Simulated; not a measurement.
# BiH3: a trial structure relaxed, part 2 of 3

Aim: relax BiH3 from this start, Ni3Sn (D0_19) type (P6_3/mmc, No. 194), and see where it ends.

DFT PBE, scalar-relativistic, plane waves, PAW. The steps go on from the part before.

### Step 4. The relaxation

input.yaml

```yaml
crystal:
  lattice:
    - [5.0630835145, 0.0, 0.0]
    - [-2.5315417572, 4.384758945, 0.0]
    - [0.0, 0.0, 3.9090765126]
  atoms:
    - { symbol: Bi, position: [0.3333333333, 0.6666666667, 0.25] }
    - { symbol: Bi, position: [0.6666666667, 0.3333333333, 0.75] }
    - { symbol: H, position: [0.8153113372, 0.6306226745, 0.25] }
    - { symbol: H, position: [0.1846886628, 0.8153113372, 0.75] }
    - { symbol: H, position: [0.3693773255, 0.1846886628, 0.25] }
    - { symbol: H, position: [0.1846886628, 0.3693773255, 0.75] }
    - { symbol: H, position: [0.8153113372, 0.1846886628, 0.25] }
    - { symbol: H, position: [0.6306226745, 0.8153113372, 0.75] }
basis:
  ecutwfc: 420
kpoints:
  mp_grid: { grid: [12, 12, 10] }
hamiltonian:
  xc: pbe
scf:
  occupations: { method: gaussian, width: 0.1 }
output:
  forces: true
  stress: true
  eigenvalues: true
relax:
  adjacent_minimum: "off"
  f_tol: 0.01
  max_steps: 80
  cell: { stress_tol: 0.05 }
```

Launch:

```console
> dft run input.yaml --threads 1 --pin off --max-ram 2560MiB --backend cpu --events-out ev --progress --plain --runs-dir out
```

The program printed:

```text
Warning: RAYON_NUM_THREADS=1 ignored (pool sized by the plan → 1); use --threads N
Engine: dft, x86_64-unknown-linux-gnu
Pseudopotentials: kind: paw
Pseudopotential: Bi, paw, valence charge 15, recommended cutoff 420 eV (normal), Bi.paw
Pseudopotential: H, paw, valence charge 1, recommended cutoff 420 eV (normal), H.paw
Functional definition: PBE
  parameter kappa = 0.804
  parameter beta = 0.06672455060314922
  exchange = pbe_x(kappa = kappa, mu = beta*pi^2/3)
  correlation = pbe_c(beta = beta)
Crystal: 8 atoms, lattice volume = 86.783 Å³
Basis set: ecut = 420 eV, 1711 PW (Γ), exchange–correlation on 72×72×54 points (8 copies of the dense FFT grid, shifted against one another)
Bands: 26, of which v1, the nominal top of the filled ones, is band 18 counted from 1 (17 counted from 0)
Symmetry: 24 space group operations
Space group: P63/mmc (ITA 194), of the structure as read, at distance tolerance 4.4e-5 Å
k-points: 114 of 1440
Non-local potential: Bi, projectors of the file, l = 0: 2, l = 1: 2, l = 2: 2, l = 3: 2
Non-local potential: H, projectors of the file, l = 0: 2, l = 1: 1
PAW form: soft (Blöchl's): semilocal exchange-correlation on the pseudo side does not see the compensation charge
PAW one-centre angular grid: Bi, 590 points (default); XC on 64 Gauss nodes
PAW one-centre angular grid: H, 110 points (default); XC on 64 Gauss nodes
Initial density: superposition of atomic densities (neutral atoms: chi_scale 0, normalization atom), corrected by the library's trained network
Initial wavefunctions: pseudopotential atomic-orbital guess
Functional: x = pbe(κ = 0.804, μ = 0.2195149727645171), c = pbe(β = 0.06672455060314922)
SCF iter   1: F=—  HF=-24881.997028 eV  |F-HF|=—  |Δ(HF+E_count)|=         —  Δρ=7.60e-3  dr2=5.99e-2  ethr=1.77e-3  ⟨swp⟩=7.4  Hψ=15398  notcnv=0  defer=10
preconditioner: auto → Kerker (q_TF=auto, 2.356 Å⁻¹)  [metal: Δε(μ)=0.016 eV  Ē_g=19.855 eV  σ=0.100 eV  W_gap=0.09  n_scr=20 (ndim 8)  ℏωp=23.9 eV  f_vac=0.004  D(μ)=1.80/eV (n_scr^D=8)]
SCF iter   2: F=—  HF=-24881.981899 eV  |F-HF|=—  |Δ(HF+E_count)|=   1.51e-2  Δρ=3.44e-3  dr2=1.44e-2  ethr=1.66e-4  ⟨swp⟩=1.0  Hψ=3876  notcnv=0  defer=13
SCF iter   3: F=—  HF=-24881.978391 eV  |F-HF|=—  |Δ(HF+E_count)|=   3.51e-3  Δρ=6.90e-4  dr2=4.81e-4  ethr=4.00e-5  ⟨swp⟩=2.1  Hψ=3338  notcnv=0  defer=13
SCF iter   4: F=—  HF=-24881.978392 eV  |F-HF|=—  |Δ(HF+E_count)|=   1.35e-6  Δρ=1.82e-4  dr2=3.34e-5  ethr=1.34e-6  ⟨swp⟩=2.0  Hψ=3666  notcnv=0  defer=13
SCF iter   5: F=—  HF=-24881.978383 eV  |F-HF|=—  |Δ(HF+E_count)|=   8.71e-6  Δρ=6.63e-5  dr2=8.40e-6  ethr=9.29e-8  ⟨swp⟩=2.4  Hψ=4694  notcnv=0  defer=13
SCF iter   6: F=—  HF=-24881.978384 eV  |F-HF|=—  |Δ(HF+E_count)|=   3.12e-7  Δρ=2.80e-5  dr2=1.46e-6  ethr=2.33e-8  ⟨swp⟩=3.0  Hψ=4760  notcnv=0  defer=13
SCF iter   7: F=-24881.978384 eV  HF=-24881.978384 eV  |F-HF|=5.96e-8  |Δ(HF+E_count)|=   1.25e-7  Δρ=7.47e-6  dr2=7.55e-8  ethr=2.78e-10  ⟨swp⟩=8.9  Hψ=16024  notcnv=0
SCF 1 converged in 7 iterations: F = -24881.978384 eV  dr2 = 7.55e-8
relax step   1: F+E_penalty+E_count = -24881.97838390 eV  Δ(F+E_penalty+E_count) = +0.000e0 eV  max|allowed force component| = 1.708e-2 eV/Å  Δτ_max = 0.0000 Å  P = +0.119 GPa  Ω = 86.783 Å³  (7 SCF iters, dr2 threshold 1.00e-7 eV, accepted)
Crystal: 8 atoms, lattice volume = 87.592 Å³
Initial density: handed on by an earlier stage of this run
Initial wavefunctions: those handed on with the density
iter 1 solved again at ethr=2.20e-5 eV; its pass at ethr=3.10e-3 eV (dr2=7.93e-3 eV) is discarded
SCF iter   1: F=—  HF=-24882.094119 eV  |F-HF|=—  |Δ(HF+E_count)|=         —  Δρ=3.25e-3  dr2=8.04e-3  ethr=2.20e-5  ⟨swp⟩=1.4  Hψ=19624  notcnv=0
preconditioner: auto → LDOS  [metal: Δε(μ)=0.015 eV  Ē_g=19.993 eV  σ=0.100 eV  W_gap=0.08  n_scr=20 (ndim 8)  ℏωp=23.8 eV  f_vac=0.015  D(μ)=1.53/eV (n_scr^D=8)  β→1.0]
SCF iter   2: F=—  HF=-24882.094067 eV  |F-HF|=—  |Δ(HF+E_count)|=   5.28e-5  Δρ=6.60e-4  dr2=2.62e-4  ethr=2.20e-5  ⟨swp⟩=2.0  Hψ=3763  notcnv=0
SCF iter   3: F=—  HF=-24882.094228 eV  |F-HF|=—  |Δ(HF+E_count)|=   1.61e-4  Δρ=1.39e-4  dr2=1.62e-5  ethr=7.27e-7  ⟨swp⟩=2.0  Hψ=3900  notcnv=0
SCF iter   4: F=—  HF=-24882.094231 eV  |F-HF|=—  |Δ(HF+E_count)|=   3.17e-6  Δρ=4.12e-5  dr2=1.13e-6  ethr=4.50e-8  ⟨swp⟩=2.0  Hψ=4998  notcnv=0
SCF iter   5: F=-24882.094230 eV  HF=-24882.094230 eV  |F-HF|=7.22e-9  |Δ(HF+E_count)|=   3.83e-7  Δρ=8.94e-6  dr2=4.54e-8  ethr=2.22e-9  ⟨swp⟩=7.1  Hψ=14394  notcnv=0
SCF 2 converged in 5 iterations: F = -24882.094230 eV  dr2 = 4.54e-8
relax step   2: F+E_penalty+E_count = -24882.09423032 eV  Δ(F+E_penalty+E_count) = -1.158e-1 eV  max|allowed force component| = 1.169e-1 eV/Å  Δτ_max = 0.0071 Å  P = +0.969 GPa  Ω = 87.592 Å³  energy of the carried Pulay correction = -7.335e-4 eV  (5 SCF iters, dr2 threshold 8.00e-7 eV, accepted)
Crystal: 8 atoms, lattice volume = 91.758 Å³
Basis set: ecut = 420 eV, 1733 PW (Γ), exchange–correlation on 72×72×54 points (8 copies of the dense FFT grid, shifted against one another)
iter 1 solved again at ethr=2.49e-4 eV; its pass at ethr=3.10e-3 eV (dr2=8.95e-2 eV) is discarded
SCF iter   1: F=—  HF=-24882.296480 eV  |F-HF|=—  |Δ(HF+E_count)|=         —  Δρ=8.60e-3  dr2=8.99e-2  ethr=2.49e-4  ⟨swp⟩=1.1  Hψ=20492  notcnv=0
preconditioner: auto → LDOS  [metal: Δε(μ)=0.029 eV  Ē_g=19.990 eV  σ=0.100 eV  W_gap=0.16  n_scr=26 (ndim 8)  ℏωp=23.3 eV  f_vac=0.044  D(μ)=0.98/eV (n_scr^D=6)  β→1.0]
SCF iter   2: F=—  HF=-24882.278292 eV  |F-HF|=—  |Δ(HF+E_count)|=   1.82e-2  Δρ=2.55e-3  dr2=1.05e-2  ethr=2.49e-4  ⟨swp⟩=2.1  Hψ=4715  notcnv=0
SCF iter   3: F=—  HF=-24882.274914 eV  |F-HF|=—  |Δ(HF+E_count)|=   3.38e-3  Δρ=3.82e-4  dr2=1.24e-4  ethr=2.93e-5  ⟨swp⟩=2.0  Hψ=3838  notcnv=0
SCF iter   4: F=—  HF=-24882.274955 eV  |F-HF|=—  |Δ(HF+E_count)|=   4.14e-5  Δρ=1.40e-4  dr2=1.35e-5  ethr=3.44e-7  ⟨swp⟩=2.0  Hψ=5035  notcnv=0
SCF iter   5: F=-24882.274950 eV  HF=-24882.274950 eV  |F-HF|=2.34e-7  |Δ(HF+E_count)|=   5.11e-6  Δρ=1.74e-5  dr2=2.03e-7  ethr=2.22e-9  ⟨swp⟩=6.0  Hψ=16619  notcnv=0
SCF 3 converged in 5 iterations: F = -24882.274950 eV  dr2 = 2.03e-7
relax step   3: F+E_penalty+E_count = -24882.27495038 eV  Δ(F+E_penalty+E_count) = -1.807e-1 eV  max|allowed force component| = 9.980e-2 eV/Å  Δτ_max = 0.0645 Å  P = +1.820 GPa  Ω = 91.758 Å³  energy of the carried Pulay correction = -4.405e-3 eV  (5 SCF iters, dr2 threshold 8.00e-7 eV, accepted)
[... from here on, the SCF cycles and remarks between the steps are left out ...]
relax step   4: F+E_penalty+E_count = -24882.39081420 eV  Δ(F+E_penalty+E_count) = -1.159e-1 eV  max|allowed force component| = 8.248e-2 eV/Å  Δτ_max = 0.0554 Å  P = +0.022 GPa  Ω = 99.322 Å³  energy of the carried Pulay correction = -1.065e-2 eV  (5 SCF iters, dr2 threshold 8.00e-7 eV, accepted)
relax step   5: F+E_penalty+E_count = -24882.32768200 eV  Δ(F+E_penalty+E_count) = +6.313e-2 eV  max|allowed force component| = 2.600e-1 eV/Å  Δτ_max = 0.0893 Å  P = +4.709 GPa  Ω = 102.349 Å³  energy of the carried Pulay correction = -1.302e-2 eV  (6 SCF iters, dr2 threshold 8.00e-7 eV, rejected (line search))
relax step   6: F+E_penalty+E_count = -24882.42908681 eV  Δ(F+E_penalty+E_count) = -3.827e-2 eV  max|allowed force component| = 2.691e-2 eV/Å  Δτ_max = 0.0327 Å  P = -0.164 GPa  Ω = 102.646 Å³  energy of the carried Pulay correction = -1.324e-2 eV  (7 SCF iters, accepted)
relax step   7: F+E_penalty+E_count = -24882.44838201 eV  Δ(F+E_penalty+E_count) = -1.930e-2 eV  max|allowed force component| = 5.483e-3 eV/Å  Δτ_max = 0.0211 Å  P = +0.354 GPa  Ω = 105.128 Å³  energy of the carried Pulay correction = -1.512e-2 eV  (5 SCF iters, dr2 threshold 8.00e-7 eV, accepted)
relax step   8: F+E_penalty+E_count = -24882.44920891 eV  Δ(F+E_penalty+E_count) = -8.269e-4 eV  max|allowed force component| = 1.945e-3 eV/Å  Δτ_max = 0.0010 Å  P = +0.048 GPa  Ω = 105.270 Å³  energy of the carried Pulay correction = -1.522e-2 eV  (3 SCF iters, dr2 threshold 8.00e-7 eV, accepted)
relax step   9: F+E_penalty+E_count = -24882.44911523 eV  Δ(F+E_penalty+E_count) = +9.369e-5 eV  max|allowed force component| = 2.013e-3 eV/Å  Δτ_max = 0.0012 Å  P = +0.010 GPa  Ω = 105.480 Å³  energy of the carried Pulay correction = -1.538e-2 eV  (4 SCF iters, dr2 threshold 1.03e-8 eV, accepted)
relax step  10: F+E_penalty+E_count = -24882.53608792 eV  Δ(F+E_penalty+E_count) = -8.697e-2 eV  max|allowed force component| = 2.785e-3 eV/Å  Δτ_max = 0.0000 Å  P = +0.950 GPa  Ω = 105.480 Å³  stress off target by 1.40e0 GPa  SCF on the basis re-selected at this cell (its energy is not comparable with the rows above)  (6 SCF iters)
relax step  11: F+E_penalty+E_count = -24882.56483358 eV  Δ(F+E_penalty+E_count) = -2.875e-2 eV  max|allowed force component| = 7.567e-3 eV/Å  Δτ_max = 0.0268 Å  P = +0.643 GPa  Ω = 109.783 Å³  energy of the carried Pulay correction = -3.480e-3 eV  (5 SCF iters, dr2 threshold 8.00e-7 eV, accepted)
relax step  12: F+E_penalty+E_count = -24882.59062518 eV  Δ(F+E_penalty+E_count) = -2.579e-2 eV  max|allowed force component| = 2.265e-2 eV/Å  Δτ_max = 0.0469 Å  P = +0.400 GPa  Ω = 118.089 Å³  energy of the carried Pulay correction = -9.796e-3 eV  (6 SCF iters, dr2 threshold 8.00e-7 eV, accepted)
relax step  13: F+E_penalty+E_count = -24882.59312622 eV  Δ(F+E_penalty+E_count) = -2.501e-3 eV  max|allowed force component| = 3.570e-2 eV/Å  Δτ_max = 0.0161 Å  P = -0.154 GPa  Ω = 124.182 Å³  energy of the carried Pulay correction = -1.414e-2 eV  (5 SCF iters, dr2 threshold 5.62e-7 eV, accepted)
relax step  14: F+E_penalty+E_count = -24882.59394219 eV  Δ(F+E_penalty+E_count) = -8.160e-4 eV  max|allowed force component| = 2.293e-3 eV/Å  Δτ_max = 0.0098 Å  P = +0.020 GPa  Ω = 124.741 Å³  energy of the carried Pulay correction = -1.453e-2 eV  (5 SCF iters, dr2 threshold 7.96e-8 eV, accepted)
relax step  15: F+E_penalty+E_count = -24882.59354500 eV  Δ(F+E_penalty+E_count) = +3.972e-4 eV  max|allowed force component| = 1.533e-4 eV/Å  Δτ_max = 0.0033 Å  P = -0.036 GPa  Ω = 125.346 Å³  energy of the carried Pulay correction = -1.495e-2 eV  (7 SCF iters, accepted)
relax step  16: F+E_penalty+E_count = -24882.59361533 eV  Δ(F+E_penalty+E_count) = -7.033e-5 eV  max|allowed force component| = 1.301e-5 eV/Å  Δτ_max = 0.0004 Å  P = -0.000 GPa  Ω = 125.281 Å³  energy of the carried Pulay correction = -1.490e-2 eV  (3 SCF iters, dr2 threshold 2.68e-8 eV, accepted)
relax step  17: F+E_penalty+E_count = -24882.61965840 eV  Δ(F+E_penalty+E_count) = -2.604e-2 eV  max|allowed force component| = 1.232e-3 eV/Å  Δτ_max = 0.0000 Å  P = +0.147 GPa  Ω = 125.281 Å³  stress off target by 2.11e-1 GPa  SCF on the basis re-selected at this cell (its energy is not comparable with the rows above)  (7 SCF iters)
relax step  18: F+E_penalty+E_count = -24882.62101089 eV  Δ(F+E_penalty+E_count) = -1.352e-3 eV  max|allowed force component| = 2.046e-3 eV/Å  Δτ_max = 0.0179 Å  P = +0.074 GPa  Ω = 129.457 Å³  energy of the carried Pulay correction = -3.057e-3 eV  (6 SCF iters, dr2 threshold 1.11e-7 eV, accepted)
relax step  19: F+E_penalty+E_count = -24882.61898745 eV  Δ(F+E_penalty+E_count) = +2.023e-3 eV  max|allowed force component| = 5.766e-3 eV/Å  Δτ_max = 0.0215 Å  P = +0.052 GPa  Ω = 134.410 Å³  energy of the carried Pulay correction = -6.958e-3 eV  (6 SCF iters, dr2 threshold 2.73e-8 eV, accepted)
relax step  20: F+E_penalty+E_count = -24882.61874492 eV  Δ(F+E_penalty+E_count) = +2.425e-4 eV  max|allowed force component| = 4.228e-4 eV/Å  Δτ_max = 0.0001 Å  P = -0.002 GPa  Ω = 134.752 Å³  energy of the carried Pulay correction = -7.240e-3 eV  (4 SCF iters, dr2 threshold 1.70e-8 eV, accepted)
Basis set: ecut = 420 eV, 2639 PW (Γ), exchange–correlation on 96×96×48 points (8 copies of the dense FFT grid, shifted against one another)
iter 1 solved again at ethr=2.05e-7 eV; its pass at ethr=3.10e-3 eV (dr2=7.37e-5 eV) is discarded
SCF iter   1: F=—  HF=-24882.618460 eV  |F-HF|=—  |Δ(HF+E_count)|=         —  Δρ=4.77e-4  dr2=2.57e-5  ethr=2.05e-7  ⟨swp⟩=3.4  Hψ=23757  notcnv=0
preconditioner: auto → LDOS  [metal: Δε(μ)=0.017 eV  Ē_g=9.343 eV  σ=0.100 eV  W_gap=0.10  n_scr=32 (ndim 8)  ℏωp=12.8 eV  f_vac=0.166  D(μ)=2.05/eV (n_scr^D=6)  β→1.0]
SCF iter   2: F=—  HF=-24882.626402 eV  |F-HF|=—  |Δ(HF+E_count)|=   7.94e-3  Δρ=4.45e-5  dr2=1.25e-5  ethr=7.15e-8  ⟨swp⟩=3.3  Hψ=5469  notcnv=0
SCF iter   3: F=—  HF=-24882.626349 eV  |F-HF|=—  |Δ(HF+E_count)|=   5.35e-5  Δρ=3.03e-5  dr2=1.76e-6  ethr=3.48e-8  ⟨swp⟩=2.0  Hψ=3519  notcnv=0
SCF iter   4: F=—  HF=-24882.626400 eV  |F-HF|=—  |Δ(HF+E_count)|=   5.17e-5  Δρ=1.29e-5  dr2=1.96e-7  ethr=4.88e-9  ⟨swp⟩=2.4  Hψ=5075  notcnv=0
SCF iter   5: F=—  HF=-24882.626400 eV  |F-HF|=—  |Δ(HF+E_count)|=   2.73e-8  Δρ=1.49e-6  dr2=3.31e-9  ethr=5.43e-10  ⟨swp⟩=2.0  Hψ=4957  notcnv=0
SCF iter   6: F=—  HF=-24882.626400 eV  |F-HF|=—  |Δ(HF+E_count)|=   5.30e-8  Δρ=2.83e-7  dr2=1.23e-10  ethr=9.19e-12  ⟨swp⟩=2.0  Hψ=3931  notcnv=0
SCF iter   7: F=-24882.626400 eV  HF=-24882.626400 eV  |F-HF|=3.64e-12  |Δ(HF+E_count)|=  3.71e-10  Δρ=7.05e-8  dr2=3.28e-11  ethr=1.00e-12  ⟨swp⟩=5.5  Hψ=11466  notcnv=0
SCF 21 converged in 7 iterations: F = -24882.626400 eV  dr2 = 3.28e-11
relax step  21: F+E_penalty+E_count = -24882.62640027 eV  Δ(F+E_penalty+E_count) = -7.655e-3 eV  max|allowed force component| = 1.110e-3 eV/Å  Δτ_max = 0.0000 Å  P = -0.001 GPa  Ω = 134.752 Å³  stress off target by 2.32e-2 GPa  SCF on the basis re-selected at this cell (its energy is not comparable with the rows above)  (7 SCF iters)
basis re-selected at this cell: Δ(F+E_penalty+E_count) = -7.655e-3 eV, ΔP = +0.001 GPa vs the last step (what re-selecting the basis moved, of the pressure what is left beyond the Pulay correction that the steps carried, after the strain that the cell walked since its last selection, with what the two solves' SCF thresholds leave and, on support functions, any second-order correction that the steps lacked; it is no measure of the basis error at this ecutwfc). The dense FFT grid was sized anew with the basis: this SCF ran on 48×48×24 points, the steps before it on 45×45×24, so part of this shift can come from that change (see relax.cell in the input reference). This SCF's stress stands 2.32e-2 GPa from its target on what of the cell is left free (relax.cell.stress_tol is 5.00e-2 GPa) and its largest allowed force component is 1.11e-3 eV/Å (relax.f_tol is 1.00e-2 eV/Å): within both
SCF converged after 7 iterations
Free energy (F): -24882.626400 eV
Harris-Foulkes:  -24882.626400 eV  (|F-HF|=3.64e-12)
Internal energy: -24882.616213 eV  (E = F + TS)
E sigma→0 (E₀):  -24882.621307 eV
Entropy (-TS):   -0.010187 eV (-1.273 meV/atom)
Fermi energy:    4.114797 eV
--- Per-component energies (eV) ---
  E_band       = -407.354941
  E_kinetic    = 677.983403
  E_local      = -4373.176952  (includes V_loc(G=0)·N_el)
  E_nonlocal   = 1131.429126
  E_hartree    = 1543.135886
  E_xc         = -353.111286
  E_vxc        = -353.498049  (∫ρ·V_xc dr)
  E_paw        = -21329.414484  (= ΣΔE_a)
  E_vpaw       = -576.356639  (= ΣTr[D̂ρ^β])
  E_aug_tail   = -0.007430  (compensation charges beyond the density's cutoff)
  E_ewald      = -2179.454475
  E_smearing   = -0.010187  (= −TS)
  E_closure    = 0.000000  (closes the sum)
  Σ components = -24882.626400   (vs F -24882.626400, Δ=0.00e0)
--- Forces (eV/Å), atoms counted from 1 ---
  atom   1  Bi     0.00000000    -0.00000000     0.00000000
  atom   2  Bi    -0.00000000     0.00000000     0.00000000
  atom   3  H     -0.00000000    -0.00110956     0.00000000
  atom   4  H      0.00096090    -0.00055478     0.00000000
  atom   5  H      0.00096090     0.00055478     0.00000000
  atom   6  H      0.00000000     0.00110956     0.00000000
  atom   7  H     -0.00096090     0.00055478     0.00000000
  atom   8  H     -0.00096090    -0.00055478     0.00000000
  max |Σ_I F_I| component: 2.39e-18 eV/Å
--- Stress (GPa, compression-positive) ---
        0.010624      -0.000000       0.000000
       -0.000000       0.010624      -0.000000
       -0.000000      -0.000000      -0.023231
  P = ⅓ Tr σ = -0.0007 GPa (-0.007 kbar)
--- Band table (eV; the first three rows and the last of 114) ---
  k-point 0: bands = ["-19.2667", "-19.2624", "-19.2461", "-19.2461", "-19.2399", "-19.2399", "-19.1282", "-19.1282", "-19.1214", "-19.1214", "-8.8677", "-8.0073", "-0.8401", "-0.8401", "-0.2120", "-0.2120", "4.0959", "4.9127", "6.4855", "7.4985", "7.5185", "7.5185", "8.7091", "8.9697", "8.9697", "11.2539"]
  k-point 1: bands = ["-19.2466", "-19.2451", "-19.2451", "-19.2425", "-19.2395", "-19.2395", "-19.1358", "-19.1358", "-19.1296", "-19.1296", "-8.7375", "-7.8825", "-0.6900", "-0.6900", "-0.0724", "-0.0724", "3.1375", "3.3804", "6.6384", "7.3383", "7.3383", "8.2309", "8.6440", "8.6440", "10.4149", "10.9456"]
  k-point 2: bands = ["-19.2425", "-19.2425", "-19.2384", "-19.2384", "-19.1940", "-19.1904", "-19.1554", "-19.1554", "-19.1510", "-19.1510", "-8.3480", "-7.5122", "-0.2470", "-0.2470", "0.3377", "0.3377", "0.9066", "1.6054", "6.5314", "6.7415", "6.7415", "7.5079", "7.5079", "10.1535", "10.9281", "10.9281"]
  k-point 113: bands = ["-19.2352", "-19.2352", "-19.2342", "-19.2342", "-19.2080", "-19.2080", "-19.2068", "-19.2068", "-19.0541", "-19.0541", "-6.1161", "-6.1161", "-3.1546", "-3.1546", "1.7276", "1.7276", "2.2926", "2.2926", "4.0342", "4.0342", "4.6056", "4.6056", "10.2008", "10.2008", "10.4481", "10.4481"]
--- Relaxed structure (18 steps of the walk, 17 accepted, 3 SCFs on fresh bases) ---
  F+E_penalty+E_count = -24882.62640027 eV   max|allowed force component| = 1.110e-3 eV/Å   (the final SCF, on the basis selected at the relaxed cell)
  cell:  # Å, volume = 134.7518 Å³
    - [6.7525670060093645, -3.850032943176195e-11, 0.0]
    - [-3.3762835029713405, 5.8478945679799885, 0.0]
    - [0.0, 0.0, 3.412448353652878]
  atoms:
    - { symbol: Bi, position: [0.33333333333333337, 0.6666666666666669, 0.25] }
    - { symbol: Bi, position: [0.6666666666666669, 0.33333333333333337, 0.75] }
    - { symbol: H, position: [0.7800948198180419, 0.5601896396360835, 0.25] }
    - { symbol: H, position: [0.21990518018195832, 0.7800948198180417, 0.75] }
    - { symbol: H, position: [0.43981036036391663, 0.21990518018195832, 0.25] }
    - { symbol: H, position: [0.21990518018195837, 0.4398103603639168, 0.75] }
    - { symbol: H, position: [0.7800948198180416, 0.21990518018195834, 0.25] }
    - { symbol: H, position: [0.5601896396360834, 0.7800948198180417, 0.75] }
```

Wall time 4.7 min (1 thread of Intel Xeon Platinum 8488C (Sapphire Rapids), shared host); peak memory 0.64 GiB.

Relaxation path:

```
step  E - E(step 1) (eV/cell)  largest force component (eV/Å)  pressure (GPa)  volume (Å³)
   1                   0.0000                          0.0171            0.12        86.78
   2                  -0.1158                          0.1169            0.97        87.59
   3                  -0.2966                          0.0998            1.82        91.76
   4                  -0.4124                          0.0825            0.02        99.32
   5                  -0.3493                          0.2600            4.71       102.35
   6                  -0.4507                          0.0269           -0.16       102.65
   7                  -0.4700                          0.0055            0.35       105.13
   8                  -0.4708                          0.0019            0.05       105.27
   9                  -0.4707                          0.0020            0.01       105.48
  10                  -0.5577                          0.0028            0.95       105.48
  11                  -0.5865                          0.0076            0.64       109.78
  12                  -0.6122                          0.0227            0.40       118.09
  13                  -0.6147                          0.0357           -0.15       124.18
  14                  -0.6156                          0.0023            0.02       124.74
  15                  -0.6152                          0.0002           -0.04       125.35
  16                  -0.6152                          0.0000            0.00       125.28
  17                  -0.6413                          0.0012            0.15       125.28
  18                  -0.6426                          0.0020            0.07       129.46
  19                  -0.6406                          0.0058            0.05       134.41
  20                  -0.6404                          0.0004            0.00       134.75
  21                  -0.6480                          0.0011            0.00       134.75
```

Step 1 is the start. Steps 10, 17, 21 each repeat the geometry before them on a plane-wave basis chosen anew, so the energy can jump there without any move. Step 5 was tried and not accepted. The walk judges its steps with a correction for the finite basis (Pulay term) that this column leaves out, so accepted steps can climb here and lower ones be refused.

|  | before | after | change |
| --- | --- | --- | --- |
| a (Å) | 5.063 | 6.753 | +33.4 % |
| b (Å) | 5.063 | 6.753 | +33.4 % |
| c (Å) | 3.909 | 3.412 | -12.7 % |
| volume (Å³/atom) | 10.85 | 16.84 | +55.3 % |
| shortest distance (Å) | 2.258 | 2.161 | -4.3 % |
| space group (0.01 Å) | P6_3/mmc | P6_3/mmc | same |

The end holds layers, chains or molecules that no bond joins, and this functional has no dispersion term, so the space between them comes out too large.

Forces and stress were held to the start's 24 operations: a distortion of lower symmetry was not tested.

(Continued in part 3 of 3.)
